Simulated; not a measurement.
# AgW3: one candidate structure, part 4 of 4

Where does AgW3 go from the start given, Ni3Sn (D0_19) type (P6_3/mmc, No. 194)?

DFT PBE, scalar-relativistic, plane waves, PAW. Earlier steps stand in the parts before.

## Step 5: The relaxation

The input, input.yaml:

```yaml
crystal:
  lattice:
    - [5.7518325225, 0.0, 0.0]
    - [-2.8759162613, 4.9812330828, 0.0]
    - [0.0, 0.0, 4.6020293641]
  atoms:
    - { symbol: Ag, position: [0.3333333333, 0.6666666667, 0.25] }
    - { symbol: Ag, position: [0.6666666667, 0.3333333333, 0.75] }
    - { symbol: W, position: [0.8436969246, 0.6873938491, 0.25] }
    - { symbol: W, position: [0.1563030754, 0.8436969246, 0.75] }
    - { symbol: W, position: [0.3126061509, 0.1563030754, 0.25] }
    - { symbol: W, position: [0.1563030754, 0.3126061509, 0.75] }
    - { symbol: W, position: [0.8436969246, 0.1563030754, 0.25] }
    - { symbol: W, position: [0.6873938491, 0.8436969246, 0.75] }
basis:
  ecutwfc: 420
kpoints:
  mp_grid: { grid: [12, 12, 8] }
hamiltonian:
  xc: pbe
scf:
  occupations: { method: gaussian, width: 0.1 }
output:
  forces: true
  stress: true
  eigenvalues: true
relax:
  adjacent_minimum: "off"
  f_tol: 0.01
  max_steps: 80
  cell: { stress_tol: 0.05 }
```

Launch:

```console
dft run input.yaml --threads 1 --pin off --max-ram 2560MiB --backend cpu --events-out ev --progress --plain --runs-dir out
```

The program printed:

```text
Warning: RAYON_NUM_THREADS=1 ignored (pool sized by the plan → 1); use --threads N
Engine: dft, x86_64-unknown-linux-gnu
Pseudopotentials: kind: paw
Pseudopotential: Ag, paw, valence charge 19, recommended cutoff 420 eV (normal), Ag.paw
Pseudopotential: W, paw, valence charge 14, recommended cutoff 420 eV (normal), W.paw
Functional definition: PBE
  parameter kappa = 0.804
  parameter beta = 0.06672455060314922
  exchange = pbe_x(kappa = kappa, mu = beta*pi^2/3)
  correlation = pbe_c(beta = beta)
Crystal: 8 atoms, lattice volume = 131.854 Å³
Basis set: ecut = 420 eV, 2607 PW (Γ), exchange–correlation on 80×80×64 points (8 copies of the dense FFT grid, shifted against one another)
Bands: 74, of which v1, the nominal top of the filled ones, is band 61 counted from 1 (60 counted from 0)
Symmetry: 24 space group operations
Space group: P63/mmc (ITA 194), of the structure as read, at distance tolerance 5.1e-5 Å
k-points: 95 of 1152
Non-local potential: Ag, projectors of the file, l = 0: 3, l = 1: 2, l = 2: 2, l = 3: 1
Non-local potential: W, projectors of the file, l = 0: 3, l = 1: 2, l = 2: 2, l = 3: 1
PAW form: soft (Blöchl's): semilocal exchange-correlation on the pseudo side does not see the compensation charge
PAW one-centre angular grid: Ag, 590 points (default); XC on 64 Gauss nodes
PAW one-centre angular grid: W, 590 points (default); XC on 64 Gauss nodes
Initial density: superposition of atomic densities (neutral atoms: chi_scale 0, normalization atom), corrected by the library's trained network
Initial wavefunctions: pseudopotential atomic-orbital guess
Functional: x = pbe(κ = 0.804, μ = 0.2195149727645171), c = pbe(β = 0.06672455060314922)
SCF iter   1: F=—  HF=-77486.026213 eV  |F-HF|=—  |Δ(HF+E_count)|=         —  Δρ=8.62e-3  dr2=1.92e-1  ethr=1.77e-3  ⟨swp⟩=5.0  Hψ=22170  notcnv=0  defer=3
preconditioner: auto → Kerker (q_TF=auto, 2.693 Å⁻¹)  [metal: Δε(μ)=0.003 eV  Ē_g=5.762 eV  σ=0.100 eV  W_gap=0.02  n_scr=44 (ndim 8)  ℏωp=24.6 eV  f_vac=0.000  D(μ)=6.01/eV (n_scr^D=58)]
SCF iter   2: F=—  HF=-77486.008711 eV  |F-HF|=—  |Δ(HF+E_count)|=   1.75e-2  Δρ=5.10e-3  dr2=8.18e-2  ethr=1.57e-4  ⟨swp⟩=1.0  Hψ=8170  notcnv=0  defer=12
SCF iter   3: F=—  HF=-77485.994177 eV  |F-HF|=—  |Δ(HF+E_count)|=   1.45e-2  Δρ=6.43e-4  dr2=7.69e-4  ethr=6.70e-5  ⟨swp⟩=2.0  Hψ=9099  notcnv=0  defer=12
SCF iter   4: F=—  HF=-77485.994062 eV  |F-HF|=—  |Δ(HF+E_count)|=   1.14e-4  Δρ=2.22e-4  dr2=6.26e-5  ethr=6.31e-7  ⟨swp⟩=2.0  Hψ=9197  notcnv=0  defer=12
SCF iter   5: F=—  HF=-77485.993981 eV  |F-HF|=—  |Δ(HF+E_count)|=   8.17e-5  Δρ=5.24e-5  dr2=4.94e-6  ethr=5.13e-8  ⟨swp⟩=2.1  Hψ=9480  notcnv=0  defer=17
SCF iter   6: F=—  HF=-77485.993980 eV  |F-HF|=—  |Δ(HF+E_count)|=   6.16e-7  Δρ=1.05e-5  dr2=1.57e-7  ethr=4.05e-9  ⟨swp⟩=2.0  Hψ=9261  notcnv=0  defer=17
SCF iter   7: F=-77485.993980 eV  HF=-77485.993980 eV  |F-HF|=1.02e-9  |Δ(HF+E_count)|=   5.69e-9  Δρ=1.68e-6  dr2=3.28e-9  ethr=8.20e-11  ⟨swp⟩=9.0  Hψ=26858  notcnv=0
SCF 1 converged in 7 iterations: F = -77485.993980 eV  dr2 = 3.28e-9
relax step   1: F+E_penalty+E_count = -77485.99397990 eV  Δ(F+E_penalty+E_count) = +0.000e0 eV  max|allowed force component| = 2.558e-2 eV/Å  Δτ_max = 0.0000 Å  P = +0.153 GPa  Ω = 131.854 Å³  (7 SCF iters, dr2 threshold 1.00e-7 eV, accepted)
Crystal: 8 atoms, lattice volume = 132.491 Å³
Initial density: handed on by an earlier stage of this run
Initial wavefunctions: those handed on with the density
iter 1 solved again at ethr=1.84e-6 eV; its pass at ethr=3.10e-3 eV (dr2=2.25e-3 eV) is discarded
SCF iter   1: F=—  HF=-77485.993782 eV  |F-HF|=—  |Δ(HF+E_count)|=         —  Δρ=1.24e-3  dr2=2.39e-3  ethr=1.84e-6  ⟨swp⟩=2.2  Hψ=29578  notcnv=0
preconditioner: auto → Kerker (q_TF=auto, 2.691 Å⁻¹)  [metal: Δε(μ)=0.011 eV  Ē_g=5.806 eV  σ=0.100 eV  W_gap=0.06  n_scr=44 (ndim 8)  ℏωp=24.6 eV  f_vac=0.000  D(μ)=6.20/eV (n_scr^D=58)]
SCF iter   2: F=—  HF=-77485.993396 eV  |F-HF|=—  |Δ(HF+E_count)|=   3.87e-4  Δρ=6.19e-4  dr2=6.67e-4  ethr=1.84e-6  ⟨swp⟩=1.8  Hψ=7491  notcnv=0
SCF iter   3: F=—  HF=-77485.993233 eV  |F-HF|=—  |Δ(HF+E_count)|=   1.63e-4  Δρ=1.55e-4  dr2=6.41e-5  ethr=5.46e-7  ⟨swp⟩=2.1  Hψ=9127  notcnv=0
SCF iter   4: F=—  HF=-77485.993156 eV  |F-HF|=—  |Δ(HF+E_count)|=   7.68e-5  Δρ=4.36e-5  dr2=1.89e-6  ethr=5.26e-8  ⟨swp⟩=2.0  Hψ=9701  notcnv=0
iter 5 did not close the SCF: its close was put off for the readings that it lacked (scf_convergence_deferred on its scf_iter line)
SCF iter   5: F=-77485.993156 eV  HF=-77485.993156 eV  |F-HF|=1.40e-8  |Δ(HF+E_count)|=   2.16e-7  Δρ=8.27e-6  dr2=5.07e-8  ethr=1.55e-9  ⟨swp⟩=2.0  Hψ=10666  notcnv=0
SCF iter   6: F=-77485.993156 eV  HF=-77485.993156 eV  |F-HF|=8.88e-10  |Δ(HF+E_count)|=  4.07e-10  Δρ=1.34e-6  dr2=2.66e-9  ethr=4.16e-11  ⟨swp⟩=2.1  Hψ=21774  notcnv=0
SCF 2 converged in 6 iterations: F = -77485.993156 eV  dr2 = 2.66e-9
relax step   2: F+E_penalty+E_count = -77485.99315595 eV  Δ(F+E_penalty+E_count) = +8.240e-4 eV  max|allowed force component| = 2.743e-2 eV/Å  Δτ_max = 0.0057 Å  P = -0.513 GPa  Ω = 132.491 Å³  energy of the carried Pulay correction = -2.564e-4 eV  (6 SCF iters, dr2 threshold 2.28e-7 eV, rejected (line search))
Crystal: 8 atoms, lattice volume = 132.025 Å³
iter 1 solved again at ethr=6.47e-7 eV; its pass at ethr=3.10e-3 eV (dr2=7.89e-4 eV) is discarded
SCF iter   1: F=—  HF=-77485.994744 eV  |F-HF|=—  |Δ(HF+E_count)|=         —  Δρ=7.20e-4  dr2=8.43e-4  ethr=6.47e-7  ⟨swp⟩=2.1  Hψ=28807  notcnv=0
preconditioner: auto → Kerker (q_TF=auto, 2.693 Å⁻¹)  [metal: Δε(μ)=0.001 eV  Ē_g=5.811 eV  σ=0.100 eV  W_gap=0.00  n_scr=44 (ndim 8)  ℏωp=24.6 eV  f_vac=0.000  D(μ)=6.05/eV (n_scr^D=58)]
SCF iter   2: F=—  HF=-77485.994600 eV  |F-HF|=—  |Δ(HF+E_count)|=   1.44e-4  Δρ=3.34e-4  dr2=1.93e-4  ethr=6.47e-7  ⟨swp⟩=2.0  Hψ=7741  notcnv=0
SCF iter   3: F=—  HF=-77485.994551 eV  |F-HF|=—  |Δ(HF+E_count)|=   4.98e-5  Δρ=9.17e-5  dr2=1.94e-5  ethr=1.58e-7  ⟨swp⟩=2.0  Hψ=7847  notcnv=0
SCF iter   4: F=—  HF=-77485.994496 eV  |F-HF|=—  |Δ(HF+E_count)|=   5.47e-5  Δρ=2.38e-5  dr2=5.18e-7  ethr=1.59e-8  ⟨swp⟩=2.0  Hψ=9757  notcnv=0
SCF iter   5: F=—  HF=-77485.994495 eV  |F-HF|=—  |Δ(HF+E_count)|=   8.14e-7  Δρ=4.57e-6  dr2=1.87e-8  ethr=4.25e-10  ⟨swp⟩=2.0  Hψ=12792  notcnv=0
SCF iter   6: F=—  HF=-77485.994495 eV  |F-HF|=—  |Δ(HF+E_count)|=  4.37e-11  Δρ=7.62e-7  dr2=1.05e-9  ethr=1.53e-11  ⟨swp⟩=2.0  Hψ=11300  notcnv=0
SCF iter   7: F=-77485.994495 eV  HF=-77485.994495 eV  |F-HF|=2.91e-11  |Δ(HF+E_count)|=  1.75e-10  Δρ=1.43e-7  dr2=2.22e-11  ethr=1.00e-12  ⟨swp⟩=5.2  Hψ=24298  notcnv=0
SCF 3 converged in 7 iterations: F = -77485.994495 eV  dr2 = 2.22e-11
relax step   3: F+E_penalty+E_count = -77485.99449499 eV  Δ(F+E_penalty+E_count) = -5.151e-4 eV  max|allowed force component| = 8.110e-3 eV/Å  Δτ_max = 0.0027 Å  P = +0.079 GPa  Ω = 132.025 Å³  energy of the carried Pulay correction = -6.891e-5 eV  (7 SCF iters, accepted)
Crystal: 8 atoms, lattice volume = 132.074 Å³
iter 1 solved again at ethr=2.30e-8 eV; its pass at ethr=3.10e-3 eV (dr2=2.81e-5 eV) is discarded
SCF iter   1: F=—  HF=-77485.994559 eV  |F-HF|=—  |Δ(HF+E_count)|=         —  Δρ=9.06e-5  dr2=2.98e-5  ethr=2.30e-8  ⟨swp⟩=2.2  Hψ=27174  notcnv=0
preconditioner: auto → Kerker (q_TF=auto, 2.692 Å⁻¹)  [metal: Δε(μ)=0.001 eV  Ē_g=5.814 eV  σ=0.100 eV  W_gap=0.00  n_scr=44 (ndim 8)  ℏωp=24.6 eV  f_vac=0.000  D(μ)=6.06/eV (n_scr^D=58)]
SCF iter   2: F=—  HF=-77485.994498 eV  |F-HF|=—  |Δ(HF+E_count)|=   6.12e-5  Δρ=4.94e-5  dr2=1.08e-5  ethr=2.30e-8  ⟨swp⟩=1.0  Hψ=7030  notcnv=0
SCF iter   3: F=—  HF=-77485.994488 eV  |F-HF|=—  |Δ(HF+E_count)|=   9.60e-6  Δρ=1.26e-5  dr2=6.38e-7  ethr=8.88e-9  ⟨swp⟩=2.0  Hψ=8785  notcnv=0
iter 4 did not close the SCF: its close was put off for the readings that it lacked (scf_convergence_deferred on its scf_iter line)
SCF iter   4: F=-77485.994488 eV  HF=-77485.994488 eV  |F-HF|=8.75e-9  |Δ(HF+E_count)|=   1.40e-7  Δρ=4.50e-6  dr2=2.16e-8  ethr=5.23e-10  ⟨swp⟩=2.0  Hψ=9499  notcnv=0
iter 5 did not close the SCF: its close was put off for the readings that it lacked (scf_convergence_deferred on its scf_iter line)
SCF iter   5: F=-77485.994488 eV  HF=-77485.994488 eV  |F-HF|=7.86e-10  |Δ(HF+E_count)|=   3.35e-9  Δρ=1.00e-6  dr2=1.49e-9  ethr=1.77e-11  ⟨swp⟩=2.0  Hψ=12225  notcnv=0
SCF iter   6: F=-77485.994488 eV  HF=-77485.994488 eV  |F-HF|=8.73e-11  |Δ(HF+E_count)|=  1.60e-10  Δρ=1.94e-7  dr2=1.03e-10  ethr=1.22e-12  ⟨swp⟩=1.9  Hψ=17550  notcnv=0
SCF 4 converged in 6 iterations: F = -77485.994488 eV  dr2 = 1.03e-10
relax step   4: F+E_penalty+E_count = -77485.99448832 eV  Δ(F+E_penalty+E_count) = +6.666e-6 eV  max|allowed force component| = 2.586e-3 eV/Å  Δτ_max = 0.0003 Å  P = -0.041 GPa  Ω = 132.074 Å³  energy of the carried Pulay correction = -8.889e-5 eV  (6 SCF iters, dr2 threshold 2.56e-8 eV, accepted)
Initial wavefunctions: pseudopotential atomic-orbital guess (no wavefunctions were taken with the density)
iter 1 solved again at ethr=2.02e-7 eV; its pass at ethr=3.10e-3 eV (dr2=2.46e-4 eV) is discarded
SCF iter   1: F=—  HF=-77485.994635 eV  |F-HF|=—  |Δ(HF+E_count)|=         —  Δρ=7.06e-5  dr2=1.43e-7  ethr=2.02e-7  ⟨swp⟩=3.0  Hψ=37827  notcnv=0
eigensolver tolerance schedule: the retry pair's looser diagonalisation over-reported the residual by 1714.28 of it (diagonalisation noise at 0.13 of the residual, at the tolerance the schedule requests for it); recorded, not acted on — ethr = c·dr2/N_el stays at c = 1.0e-1
preconditioner: auto → Kerker (q_TF=auto, 2.692 Å⁻¹)  [metal: Δε(μ)=0.000 eV  Ē_g=5.813 eV  σ=0.100 eV  W_gap=0.00  n_scr=44 (ndim 8)  ℏωp=24.6 eV  f_vac=0.000  D(μ)=6.06/eV (n_scr^D=58)]
SCF iter   2: F=—  HF=-77485.994580 eV  |F-HF|=—  |Δ(HF+E_count)|=   5.49e-5  Δρ=3.59e-5  dr2=3.78e-8  ethr=1.18e-10  ⟨swp⟩=3.1  Hψ=13794  notcnv=0
SCF iter   3: F=—  HF=-77485.994584 eV  |F-HF|=—  |Δ(HF+E_count)|=   3.50e-6  Δρ=8.46e-7  dr2=1.89e-10  ethr=3.10e-11  ⟨swp⟩=1.0  Hψ=7030  notcnv=0
iter 4 did not close the SCF: its close was put off for the readings that it lacked (scf_convergence_deferred on its scf_iter line)
SCF iter   4: F=-77485.994584 eV  HF=-77485.994584 eV  |F-HF|=4.37e-11  |Δ(HF+E_count)|=   1.30e-9  Δρ=1.79e-7  dr2=2.34e-11  ethr=1.00e-12  ⟨swp⟩=1.6  Hψ=7333  notcnv=0
iter 5 did not close the SCF: its close was put off for the readings that it lacked (scf_convergence_deferred on its scf_iter line)
SCF iter   5: F=-77485.994584 eV  HF=-77485.994584 eV  |F-HF|=1.46e-11  |Δ(HF+E_count)|=  2.91e-11  Δρ=5.71e-8  dr2=5.16e-12  ethr=1.00e-12  ⟨swp⟩=1.0  Hψ=7030  notcnv=0
iter 6 did not close the SCF: its close was put off for the readings that it lacked (scf_convergence_deferred on its scf_iter line)
SCF iter   6: F=-77485.994584 eV  HF=-77485.994584 eV  |F-HF|=1.46e-11  |Δ(HF+E_count)|=  1.46e-11  Δρ=1.56e-8  dr2=3.92e-13  ethr=1.00e-12  ⟨swp⟩=1.0  Hψ=7030  notcnv=0
iter 7 did not close the SCF: its close was put off for the readings that it lacked (scf_convergence_deferred on its scf_iter line)
SCF iter   7: F=-77485.994584 eV  HF=-77485.994584 eV  |F-HF|=1.46e-11  |Δ(HF+E_count)|=    0.00e0  Δρ=4.00e-9  dr2=3.06e-14  ethr=1.00e-12  ⟨swp⟩=1.0  Hψ=7030  notcnv=0
SCF iter   8: F=-77485.994584 eV  HF=-77485.994584 eV  |F-HF|=1.46e-11  |Δ(HF+E_count)|=    0.00e0  Δρ=1.60e-9  dr2=2.53e-15  ethr=1.00e-12  ⟨swp⟩=1.7  Hψ=15053  notcnv=0
SCF 5 converged in 8 iterations: F = -77485.994584 eV  dr2 = 2.53e-15
relax step   5: F+E_penalty+E_count = -77485.99458360 eV  Δ(F+E_penalty+E_count) = -9.528e-5 eV  max|allowed force component| = 2.599e-3 eV/Å  Δτ_max = 0.0000 Å  P = -0.042 GPa  Ω = 132.074 Å³  stress off target by 4.35e-2 GPa  SCF on the basis re-selected at this cell (its energy is not comparable with the rows above)  (8 SCF iters)
basis re-selected at this cell: Δ(F+E_penalty+E_count) = -9.528e-5 eV, ΔP = -0.000 GPa vs the last step (what re-selecting the basis moved, of the pressure what is left beyond the Pulay correction that the steps carried, after the strain that the cell walked since its last selection, with what the two solves' SCF thresholds leave and, on support functions, any second-order correction that the steps lacked; it is no measure of the basis error at this ecutwfc). This SCF's stress stands 4.35e-2 GPa from its target on what of the cell is left free (relax.cell.stress_tol is 5.00e-2 GPa) and its largest allowed force component is 2.60e-3 eV/Å (relax.f_tol is 1.00e-2 eV/Å): within both
SCF converged after 8 iterations
Free energy (F): -77485.994584 eV
Harris-Foulkes:  -77485.994584 eV  (|F-HF|=1.46e-11)
Internal energy: -77485.964290 eV  (E = F + TS)
E sigma→0 (E₀):  -77485.979437 eV
Entropy (-TS):   -0.030294 eV (-3.787 meV/atom)
Fermi energy:    20.463700 eV
--- Per-component energies (eV) ---
  E_band       = -997.781715
  E_kinetic    = 3746.207819
  E_local      = -8395.758959  (includes V_loc(G=0)·N_el)
  E_nonlocal   = 161.180573
  E_hartree    = 3476.881321
  E_xc         = -1969.973402
  E_vxc        = -1901.154603  (∫ρ·V_xc dr)
  E_paw        = -59172.511009  (= ΣΔE_a)
  E_vpaw       = -1562.019438  (= ΣTr[D̂ρ^β])
  E_aug_tail   = 0.000255  (compensation charges beyond the density's cutoff)
  E_ewald      = -15331.990887
  E_smearing   = -0.030294  (= −TS)
  E_closure    = 0.000000  (closes the sum)
  Σ components = -77485.994584   (vs F -77485.994584, Δ=0.00e0)
--- Forces (eV/Å), atoms counted from 1 ---
  atom   1  Ag    -0.00000000    -0.00000000     0.00000000
  atom   2  Ag     0.00000000     0.00000000     0.00000000
  atom   3  W     -0.00000000     0.00259868     0.00000000
  atom   4  W     -0.00225052     0.00129934     0.00000000
  atom   5  W     -0.00225052    -0.00129934     0.00000000
  atom   6  W      0.00000000    -0.00259868     0.00000000
  atom   7  W      0.00225052    -0.00129934     0.00000000
  atom   8  W      0.00225052     0.00129934     0.00000000
  max |Σ_I F_I| component: 6.51e-18 eV/Å
--- Stress (GPa, compression-positive) ---
       -0.040551      -0.000000       0.000000
       -0.000000      -0.040551       0.000000
        0.000000       0.000000      -0.043501
  P = ⅓ Tr σ = -0.0415 GPa (-0.415 kbar)
--- Band table (eV; the first three rows and the last of 95) ---
  k-point 0: bands = ["-72.2434", "-72.2433", "-53.1610", "-53.0717", "-53.0717", "-53.0604", "-53.0220", "-53.0220", "-35.6860", "-35.6860", "-35.6849", "-35.6849", "-35.6829", "-35.6820", "-17.9476", "-17.8745", "-17.7154", "-17.6150", "-17.6150", "-17.5496", "-17.5496", "-17.5141", "-17.5141", "-17.3077", "-17.0193", "-17.0193", "-16.9942", "-16.9676", "-16.9676", "-16.9647", "-16.9647", "-16.8568", "11.6710", "14.0720", "14.3200", "14.3200", "14.4356", "14.4356", "14.5681", "14.6516", "14.6516", "15.4306", "15.4306", "15.4882", "15.9375", "17.0739", "17.5124", "17.5124", "17.5923", "18.2470", "18.2470", "18.8788", "18.8788", "19.1827", "19.2110", "19.2110", "19.4903", "19.9284", "19.9284", "19.9955", "20.3700", "20.3700", "20.9354", "22.9810", "22.9810", "23.0866", "23.0866", "23.2070", "23.2070", "23.7421", "23.7421", "24.0458", "25.0440", "25.2187"]
  k-point 1: bands = ["-72.2434", "-72.2433", "-53.1572", "-53.0698", "-53.0698", "-53.0643", "-53.0239", "-53.0239", "-35.6859", "-35.6859", "-35.6850", "-35.6850", "-35.6829", "-35.6820", "-17.9441", "-17.8763", "-17.6853", "-17.6838", "-17.6838", "-17.5763", "-17.5763", "-17.4215", "-17.4215", "-17.2961", "-17.0229", "-17.0229", "-17.0064", "-16.9689", "-16.9689", "-16.9546", "-16.9546", "-16.8919", "11.8356", "14.0896", "14.2293", "14.2293", "14.3439", "14.3439", "14.6250", "14.8590", "14.8590", "15.1316", "15.3861", "15.3861", "16.5074", "16.8284", "17.4254", "17.6448", "17.6448", "18.2366", "18.2366", "18.5215", "18.5215", "18.7266", "19.1436", "19.1436", "19.6468", "20.3975", "20.3975", "20.4759", "20.4759", "20.5739", "20.7126", "22.7332", "22.7332", "22.9357", "22.9357", "23.4609", "23.4609", "23.5609", "23.5609", "23.7921", "25.0005", "25.2406"]
  k-point 2: bands = ["-72.2434", "-72.2433", "-53.1464", "-53.0753", "-53.0644", "-53.0644", "-53.0293", "-53.0293", "-35.6858", "-35.6858", "-35.6851", "-35.6851", "-35.6827", "-35.6821", "-17.9345", "-17.8822", "-17.7516", "-17.7516", "-17.6405", "-17.6405", "-17.5980", "-17.2869", "-17.2869", "-17.2629", "-17.0412", "-17.0278", "-17.0278", "-16.9909", "-16.9719", "-16.9719", "-16.9435", "-16.9435", "12.3056", "14.0508", "14.0508", "14.1197", "14.3808", "14.3808", "14.7849", "14.8589", "15.0487", "15.0487", "15.2571", "15.2571", "16.2252", "16.7913", "17.4975", "17.9549", "17.9549", "18.0859", "18.0859", "18.3390", "18.3390", "18.3461", "18.9731", "18.9731", "19.9110", "20.1106", "20.4782", "20.4782", "21.2563", "21.2563", "21.6884", "22.4423", "22.4423", "22.7242", "22.7242", "23.1446", "23.4024", "23.4024", "23.4994", "23.4994", "24.3716", "24.8002"]
  k-point 94: bands = ["-72.2433", "-72.2433", "-53.1008", "-53.1008", "-53.0572", "-53.0572", "-53.0469", "-53.0469", "-35.6853", "-35.6853", "-35.6852", "-35.6852", "-35.6823", "-35.6823", "-17.7710", "-17.7710", "-17.7343", "-17.7343", "-17.7153", "-17.7153", "-17.2668", "-17.2668", "-17.2095", "-17.2095", "-17.1787", "-17.1787", "-17.0681", "-17.0681", "-17.0375", "-17.0375", "-17.0240", "-17.0240", "14.6796", "14.6796", "14.7265", "14.7265", "14.9206", "14.9206", "15.0408", "15.0408", "15.1970", "15.1970", "15.9846", "15.9846", "16.1918", "16.1918", "16.4445", "16.4445", "17.5257", "17.5257", "17.9948", "17.9948", "18.2441", "18.2441", "18.9418", "18.9418", "18.9799", "18.9799", "19.2652", "19.2652", "20.3841", "20.3841", "21.2033", "21.2033", "22.4187", "22.4187", "22.8904", "22.8904", "23.1635", "23.1635", "23.4066", "23.4066", "23.5379", "23.5379"]
--- Relaxed structure (4 steps of the walk, 3 accepted, 1 SCFs on fresh bases) ---
  F+E_penalty+E_count = -77485.99458360 eV   max|allowed force component| = 2.599e-3 eV/Å   (the final SCF, on the basis selected at the relaxed cell)
  cell:  # Å, volume = 132.0745 Å³
    - [5.760066300160707, 2.8908892359319106e-11, 0.0]
    - [-2.880033150105389, 4.98836374340736, 0.0]
    - [0.0, 0.0, 4.596563413220447]
  atoms:
    - { symbol: Ag, position: [0.3333333333333332, 0.6666666666666666, 0.25] }
    - { symbol: Ag, position: [0.6666666666666667, 0.33333333333333326, 0.75] }
    - { symbol: W, position: [0.8439353374710561, 0.6878706749421124, 0.25] }
    - { symbol: W, position: [0.15606466252894374, 0.8439353374710562, 0.75] }
    - { symbol: W, position: [0.3121293250578876, 0.15606466252894377, 0.25] }
    - { symbol: W, position: [0.1560646625289438, 0.3121293250578876, 0.75] }
    - { symbol: W, position: [0.8439353374710561, 0.15606466252894377, 0.25] }
    - { symbol: W, position: [0.6878706749421124, 0.8439353374710564, 0.75] }
```

It took 7.4 min on 1 thread of Intel Xeon Platinum 8259CL at 2.50GHz (Skylake/Cascade Lake), shared host; peak memory 0.93 GiB.

Step by step:

```
step  E - E(step 1) (eV/cell)  largest force component (eV/Å)  pressure (GPa)  volume (Å³)
   1                   0.0000                          0.0256            0.15       131.85
   2                   0.0008                          0.0274           -0.51       132.49
   3                  -0.0005                          0.0081            0.08       132.02
   4                  -0.0005                          0.0026           -0.04       132.07
   5                  -0.0006                          0.0026           -0.04       132.07
```

Step 1 is the start. Step 5 repeats the geometry before it on a plane-wave basis chosen anew for that cell, so its energy need not be comparable with the rows above. Step 2 was tried and not accepted.

|  | before | after | change |
| --- | --- | --- | --- |
| a (Å) | 5.752 | 5.760 | +0.1 % |
| b (Å) | 5.752 | 5.760 | +0.1 % |
| c (Å) | 4.602 | 4.597 | -0.1 % |
| volume (Å³/atom) | 16.48 | 16.51 | +0.2 % |
| shortest distance (Å) | 2.697 | 2.697 | 0.0 % |
| space group (0.01 Å) | P6_3/mmc | P6_3/mmc | same |

Forces and stress were held to the start's 24 operations: a distortion of lower symmetry was not tested.

## Step 6: Results

What follows sums up all 4 parts. Changes of volume or cell count from the first structure of part 1.

Formation energies count from the elements, computed with the same settings in runs not shown here.

| quantity | value |
| --- | --- |
| cell | a = 5.760 Å, b = 5.760 Å, c = 4.597 Å, α = 90.00°, β = 90.00°, γ = 120.00° |
| space group | P6_3/mmc (No. 194) |
| volume | 16.51 Å³/atom |
| gap on the mesh | none (metal) |
| formation energy from the elements | +0.509 eV/atom |

What this shows: The space group stayed P6_3/mmc, and from the first guess the volume went from 17.14 to 16.51 Å³/atom. The formation energy of +0.51 eV/atom is positive, so the elements lie lower than this structure; another structure of the compound can lie lower. Spin-orbit coupling is left out for W.
